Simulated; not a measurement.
# The pair Br···CO₂, charge −1: a pair, distance and slip

The runs use an electronic-structure code; RKS PBE0-D4/def2-TZVPD.

## (1) Where the work starts

4 atoms, charge -1, spin multiplicity 1.

Atoms are counted from 1 here; the program's logs count them from 0.

Bond lengths: O2–C3 1.186 Å, C3–O4 1.186 Å. Angles: O2–C3–O4 161.6°.

Coordinates:

| atom | x (Å) | y (Å) | z (Å) |
| --- | --- | --- | --- |
| Br1 | -0.0196 | 0.0567 | -2.2200 |
| O2 | -1.0354 | 0.5123 | 0.8254 |
| C3 | 0.0055 | -0.0156 | 0.6138 |
| O4 | 1.0495 | -0.5533 | 0.7808 |

## (5) Setting up the map

- separation of C3 and Br1 along their line in the relaxed pair: 9 values from 2.611 to 4.611 Å
- sideways slip of Br1: 9 values from −3.00 to 3.00 Å

Nothing else is relaxed (both partners rigid). Energies count from the ion and the molecule far apart, frozen as in the relaxed pair, each in its own basis (no counterpoise correction). Points are written as (first, second).

(The set-up runs are not shown.)

## (6) Point (4.270 Å, 0.00 Å)

File input.yaml:

```yaml
crystal:
  periodic: [false, false, false]
  atoms:
    - { symbol: Br, position_ang: [-0.032121, 0.08813, -3.538422] }
    - { symbol: O, position_ang: [-1.022057, 0.505707, 0.845725] }
    - { symbol: C, position_ang: [0.006634, -0.018152, 0.730079] }
    - { symbol: O, position_ang: [1.036997, -0.546662, 0.801048] }
total_charge: -1
basis:
  gaussian: { orbitals: def2-TZVPD }
hamiltonian:
  xc: pbe0
  dispersion: d4
output:
  forces: true
```

Command:

```console
$ dft run input.yaml --threads 1 --pin off --max-ram 2560MiB --backend cpu --events-out ev --progress --plain --runs-dir out
```

**Question.** How long does this run take on 1 thread of Arm Neoverse V1, shared host, and how much memory does it need?

About 6.9 s, with a peak of 0.34 GiB.
